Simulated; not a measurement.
# A Sn vacancy in chalcopyrite ZnSnP2, 63 atoms, charge −4

Wanted: path and barrier of the jump (PBEsol and HSE06).

Program: an electronic-structure code, PAW, plane waves. These are calculated values, not measurements.

## Step 1: The starting cell

63 atoms (16 Zn, 15 Sn, 32 P); a = 11.244 Å, b = 11.244 Å, c = 11.281 Å, α = 90.00°, β = 90.00°, γ = 90.00°. All atoms were shaken off their sites by about 0.02 Å along each axis. Defect site 1: (0.500, 0.500, 0.500).

Plan of the steps: (2) PBEsol relaxation at the single k point (¼, ¼, ¼), on 1 × NVIDIA GB200 with 8 threads of Arm Neoverse-V2; (3) HSE06 single point at the single k point (¼, ¼, ¼), on 1 × NVIDIA GB200 with 8 threads of Arm Neoverse-V2; (4) PBEsol band at the single k point (¼, ¼, ¼), on 1 × NVIDIA GB200 with 8 threads of Arm Neoverse-V2; (5) HSE06 single point at the single k point (¼, ¼, ¼), on 1 × NVIDIA GB200 with 8 threads of Arm Neoverse-V2.

## Step 2: PBEsol relaxation in the fixed cell

File in.yaml:

```yaml
crystal:
  lattice:
    - [11.243826, -0.000237, -0.000050]
    - [-0.000237, 11.243826, -0.000050]
    - [-0.000050, -0.000050, 11.280960]
  atoms:
    - { symbol: Zn, position: [0.996861, 0.000092, 0.001551] }
    - { symbol: Zn, position: [0.997949, 0.499392, 0.997367] }
    - { symbol: Zn, position: [0.499716, 0.999550, 0.001243] }
    - { symbol: Zn, position: [0.501795, 0.494808, 0.000977] }
    - { symbol: Zn, position: [0.998884, 0.248708, 0.253063] }
    - { symbol: Zn, position: [0.000591, 0.747759, 0.249697] }
    - { symbol: Zn, position: [0.501524, 0.247052, 0.251246] }
    - { symbol: Zn, position: [0.500283, 0.751383, 0.245472] }
    - { symbol: Zn, position: [0.250792, 0.000589, 0.750454] }
    - { symbol: Zn, position: [0.255539, 0.499482, 0.753689] }
    - { symbol: Zn, position: [0.749183, 0.003447, 0.747675] }
    - { symbol: Zn, position: [0.750437, 0.500133, 0.747839] }
    - { symbol: Zn, position: [0.250550, 0.247829, 0.496049] }
    - { symbol: Zn, position: [0.253274, 0.748358, 0.500405] }
    - { symbol: Zn, position: [0.749884, 0.248155, 0.498867] }
    - { symbol: Zn, position: [0.747736, 0.749521, 0.502003] }
    - { symbol: Sn, position: [0.999085, 0.002128, 0.501047] }
    - { symbol: Sn, position: [0.997723, 0.500739, 0.499260] }
    - { symbol: Sn, position: [0.498880, 0.001009, 0.500387] }
    - { symbol: Sn, position: [0.251683, 0.000133, 0.249175] }
    - { symbol: Sn, position: [0.248692, 0.499322, 0.247814] }
    - { symbol: Sn, position: [0.751245, 0.000257, 0.252554] }
    - { symbol: Sn, position: [0.750956, 0.499453, 0.252146] }
    - { symbol: Sn, position: [0.250047, 0.250729, 0.001983] }
    - { symbol: Sn, position: [0.248316, 0.748176, 0.005698] }
    - { symbol: Sn, position: [0.750438, 0.249498, 0.999340] }
    - { symbol: Sn, position: [0.749172, 0.749165, 0.001835] }
    - { symbol: Sn, position: [0.000381, 0.252607, 0.747497] }
    - { symbol: Sn, position: [0.000689, 0.747819, 0.750243] }
    - { symbol: Sn, position: [0.499341, 0.250128, 0.750575] }
    - { symbol: Sn, position: [0.500738, 0.751104, 0.748502] }
    - { symbol: P, position: [0.114591, 0.124823, 0.126873] }
    - { symbol: P, position: [0.109469, 0.624281, 0.126300] }
    - { symbol: P, position: [0.613785, 0.124286, 0.125205] }
    - { symbol: P, position: [0.614264, 0.625917, 0.123179] }
    - { symbol: P, position: [0.136191, 0.124878, 0.627884] }
    - { symbol: P, position: [0.134815, 0.627431, 0.628157] }
    - { symbol: P, position: [0.636944, 0.129159, 0.623494] }
    - { symbol: P, position: [0.636589, 0.624253, 0.624593] }
    - { symbol: P, position: [0.386268, 0.376379, 0.122212] }
    - { symbol: P, position: [0.388386, 0.874058, 0.125214] }
    - { symbol: P, position: [0.888368, 0.374627, 0.126893] }
    - { symbol: P, position: [0.889507, 0.870876, 0.125484] }
    - { symbol: P, position: [0.374423, 0.137805, 0.375458] }
    - { symbol: P, position: [0.376731, 0.636725, 0.376404] }
    - { symbol: P, position: [0.873894, 0.139707, 0.375226] }
    - { symbol: P, position: [0.875800, 0.636288, 0.375923] }
    - { symbol: P, position: [0.126391, 0.364037, 0.373371] }
    - { symbol: P, position: [0.124728, 0.860801, 0.377281] }
    - { symbol: P, position: [0.625551, 0.363728, 0.374523] }
    - { symbol: P, position: [0.627290, 0.862281, 0.374509] }
    - { symbol: P, position: [0.373984, 0.111350, 0.874023] }
    - { symbol: P, position: [0.375927, 0.614004, 0.876792] }
    - { symbol: P, position: [0.872172, 0.109446, 0.875704] }
    - { symbol: P, position: [0.873803, 0.613312, 0.874500] }
    - { symbol: P, position: [0.362890, 0.377004, 0.624175] }
    - { symbol: P, position: [0.362426, 0.877507, 0.621772] }
    - { symbol: P, position: [0.864405, 0.373758, 0.627713] }
    - { symbol: P, position: [0.866694, 0.879752, 0.626319] }
    - { symbol: P, position: [0.122618, 0.389062, 0.876287] }
    - { symbol: P, position: [0.128847, 0.888763, 0.875030] }
    - { symbol: P, position: [0.625705, 0.388637, 0.872509] }
    - { symbol: P, position: [0.623920, 0.886126, 0.875997] }
  symmetry: { detect: false }
kpoints:
  mp_grid: { grid: [1, 1, 1], shift: [0.25, 0.25, 0.25] }
hamiltonian:
  xc: pbesol
total_charge: -4
scf:
  occupations: { method: fermi_dirac, width: 0.01 }
relax:
  f_tol: 0.03
  max_steps: 80
  escape_saddle: false
  adjacent_minimum: "off"
output:
  forces: true
  eigenvalues: true
  populations: true
  charged_corrections: { epsilon: 10 }
```

Command:

```console
$ dft run in.yaml --threads 8 --pin off --max-ram 118750MiB --runs-dir r --events-out ev --progress --plain --backend cuda --devices 0, --max-vram 170GiB
```

From the report of the run (the log itself wasn't saved):

```tsv
item	value
plane waves	27897
k points	1
bands	346
electrons	566
SCF iterations of the last step	7
free energy (eV)	-165401.0258
E at zero smearing (eV)	-165401.0258
Fermi energy (eV)	7.798
largest force (eV/Å)	0.034 on atom 59
monopole term (eV)	2.904
```

Run time: 5.7 s. Hardware: 1 × NVIDIA GB200 with 8 threads of Arm Neoverse-V2, shared host; peak host memory 2 GiB.

Recorded steps of the relaxation:

```tsv
accepted step	energy change (eV)	largest force component (eV/Å)	SCF cycles
1	0.000	1.276	9
2	-1.237	0.509	6
3	-1.527	0.417	7
4	-1.700	0.136	6
5	-1.716	0.034	6
6	-1.717	0.029	7
```

Largest shifts, less the median shift:

```tsv
atom	shift (Å)	dx	dy	dz
P39	0.508	-0.312	-0.266	-0.301
P50	0.361	-0.142	0.241	0.229
P45	0.360	0.197	-0.175	0.245
P56	0.319	0.230	0.167	-0.143
Sn21	0.264	0.128	0.169	0.158
Zn13	0.237	0.076	0.161	0.156
Zn12	0.226	-0.158	0.082	-0.139
Zn7	0.222	0.110	0.153	0.117
```

The shell about the vacant site (Å):

```tsv
atom	before (Å)	after (Å)	own shift (Å)
P39	2.507	2.001	0.507
P45	2.496	2.140	0.362
P50	2.519	2.171	0.356
P56	2.500	2.183	0.323
Zn12	3.968	3.761	0.223
Zn16	3.953	3.778	0.188
```

Top filled level 7.324 eV, lowest empty level 8.272 eV: 0.95 eV apart at the single k point (¼, ¼, ¼).

## Step 3: HSE06 single point

File in.yaml:

```yaml
crystal:
  lattice:
    - [11.243826, -0.000237, -0.000050]
    - [-0.000237, 11.243826, -0.000050]
    - [-0.000050, -0.000050, 11.280960]
  atoms:
    - { symbol: Zn, position: [0.000094, 0.000341, 0.999648] }
    - { symbol: Zn, position: [0.998654, 0.501174, 0.997222] }
    - { symbol: Zn, position: [0.500575, 0.999336, 0.001775] }
    - { symbol: Zn, position: [0.499619, 0.499899, 0.999573] }
    - { symbol: Zn, position: [0.001961, 0.252170, 0.251376] }
    - { symbol: Zn, position: [0.001062, 0.748943, 0.249093] }
    - { symbol: Zn, position: [0.511814, 0.260521, 0.261385] }
    - { symbol: Zn, position: [0.491001, 0.741785, 0.259326] }
    - { symbol: Zn, position: [0.251425, 0.000298, 0.749903] }
    - { symbol: Zn, position: [0.256999, 0.490532, 0.742074] }
    - { symbol: Zn, position: [0.747378, 0.997280, 0.749118] }
    - { symbol: Zn, position: [0.736852, 0.507236, 0.735345] }
    - { symbol: Zn, position: [0.257763, 0.261996, 0.509689] }
    - { symbol: Zn, position: [0.258460, 0.744706, 0.492313] }
    - { symbol: Zn, position: [0.741825, 0.255094, 0.491712] }
    - { symbol: Zn, position: [0.739524, 0.735537, 0.506000] }
    - { symbol: Sn, position: [0.000087, 0.999226, 0.503034] }
    - { symbol: Sn, position: [0.000709, 0.500583, 0.499652] }
    - { symbol: Sn, position: [0.500873, 0.000343, 0.502161] }
    - { symbol: Sn, position: [0.253834, 0.002166, 0.254219] }
    - { symbol: Sn, position: [0.260508, 0.514191, 0.261630] }
    - { symbol: Sn, position: [0.749659, 0.001037, 0.252371] }
    - { symbol: Sn, position: [0.745001, 0.491974, 0.257146] }
    - { symbol: Sn, position: [0.253821, 0.253872, 0.004356] }
    - { symbol: Sn, position: [0.252292, 0.749334, 0.999501] }
    - { symbol: Sn, position: [0.749443, 0.252166, 0.999589] }
    - { symbol: Sn, position: [0.748084, 0.748330, 0.000342] }
    - { symbol: Sn, position: [0.000791, 0.252071, 0.749528] }
    - { symbol: Sn, position: [0.998442, 0.747786, 0.748829] }
    - { symbol: Sn, position: [0.491109, 0.256070, 0.744307] }
    - { symbol: Sn, position: [0.509571, 0.738753, 0.738417] }
    - { symbol: P, position: [0.114722, 0.124477, 0.125722] }
    - { symbol: P, position: [0.114079, 0.623406, 0.123107] }
    - { symbol: P, position: [0.612327, 0.127131, 0.126770] }
    - { symbol: P, position: [0.612707, 0.623495, 0.127681] }
    - { symbol: P, position: [0.139096, 0.127561, 0.624608] }
    - { symbol: P, position: [0.138994, 0.625119, 0.625061] }
    - { symbol: P, position: [0.636385, 0.127578, 0.626934] }
    - { symbol: P, position: [0.609345, 0.600473, 0.597721] }
    - { symbol: P, position: [0.388928, 0.378555, 0.131990] }
    - { symbol: P, position: [0.388260, 0.873843, 0.128192] }
    - { symbol: P, position: [0.887988, 0.376070, 0.124650] }
    - { symbol: P, position: [0.885883, 0.875328, 0.125287] }
    - { symbol: P, position: [0.377637, 0.141611, 0.378774] }
    - { symbol: P, position: [0.394705, 0.620967, 0.397887] }
    - { symbol: P, position: [0.876192, 0.137923, 0.377276] }
    - { symbol: P, position: [0.874509, 0.636354, 0.373744] }
    - { symbol: P, position: [0.128846, 0.366130, 0.374185] }
    - { symbol: P, position: [0.125471, 0.862818, 0.375472] }
    - { symbol: P, position: [0.613396, 0.384975, 0.394582] }
    - { symbol: P, position: [0.624120, 0.861265, 0.374942] }
    - { symbol: P, position: [0.374696, 0.113203, 0.877441] }
    - { symbol: P, position: [0.374892, 0.612545, 0.871039] }
    - { symbol: P, position: [0.873779, 0.112873, 0.873134] }
    - { symbol: P, position: [0.868520, 0.609446, 0.869637] }
    - { symbol: P, position: [0.383812, 0.391744, 0.611265] }
    - { symbol: P, position: [0.364034, 0.872662, 0.625949] }
    - { symbol: P, position: [0.861156, 0.373940, 0.622747] }
    - { symbol: P, position: [0.858279, 0.869330, 0.621713] }
    - { symbol: P, position: [0.127182, 0.387704, 0.875369] }
    - { symbol: P, position: [0.124571, 0.885842, 0.874256] }
    - { symbol: P, position: [0.624381, 0.386781, 0.872310] }
    - { symbol: P, position: [0.621640, 0.883686, 0.874576] }
  symmetry: { detect: false }
kpoints:
  mp_grid: { grid: [1, 1, 1], shift: [0.25, 0.25, 0.25] }
hamiltonian:
  xc: hse06
total_charge: -4
scf:
  occupations: { method: fermi_dirac, width: 0.01 }
output:
  forces: true
  eigenvalues: true
  populations: true
  charged_corrections: { epsilon: 10 }
  eigenstates: { kpoints: [[0.25, 0.25, 0.25]], e_range: [-6.0, 6.0], localisation: true }
```

Command:

```console
$ dft run in.yaml --threads 8 --pin off --max-ram 118750MiB --runs-dir r --events-out ev --progress --plain --backend cuda --devices 0, --max-vram 170GiB
```

Only the run's report was kept, not its log:

```tsv
item	value
plane waves	27897
k points	1
bands	346
electrons	566
SCF iterations	25
outer exchange loops	3
free energy (eV)	-167707.5482
E at zero smearing (eV)	-167707.5482
Fermi energy (eV)	7.915
largest force (eV/Å)	0.416 on atom 58
monopole term (eV)	2.904
```

It took 26 s on 1 × NVIDIA GB200 with 8 threads of Arm Neoverse-V2, shared host; peak host memory 4.5 GiB.

At the single k point (¼, ¼, ¼) the filled levels end at 7.043 eV and the empty ones begin at 8.786 eV, a spacing of 1.74 eV.

Frontier states and how far they spread:

```tsv
level (eV)	spin	filling	atoms sharing it	main element	its share	largest atom
-0.42	both	2.00	8.1	P	0.69	P39 (0.32)
-0.04	both	2.00	10.4	P	0.76	P56 (0.26)
0.00	both	2.00	9.8	P	0.76	P45 (0.27)
1.74	both	0.00	53.6	P	0.55	–
1.86	both	0.00	52.7	P	0.52	–
1.89	both	0.00	55.0	P	0.52	–
2.00	both	0.00	50.7	P	0.51	–
2.11	both	0.00	49.2	P	0.58	–
```


(Continued in part 2 of 2.)
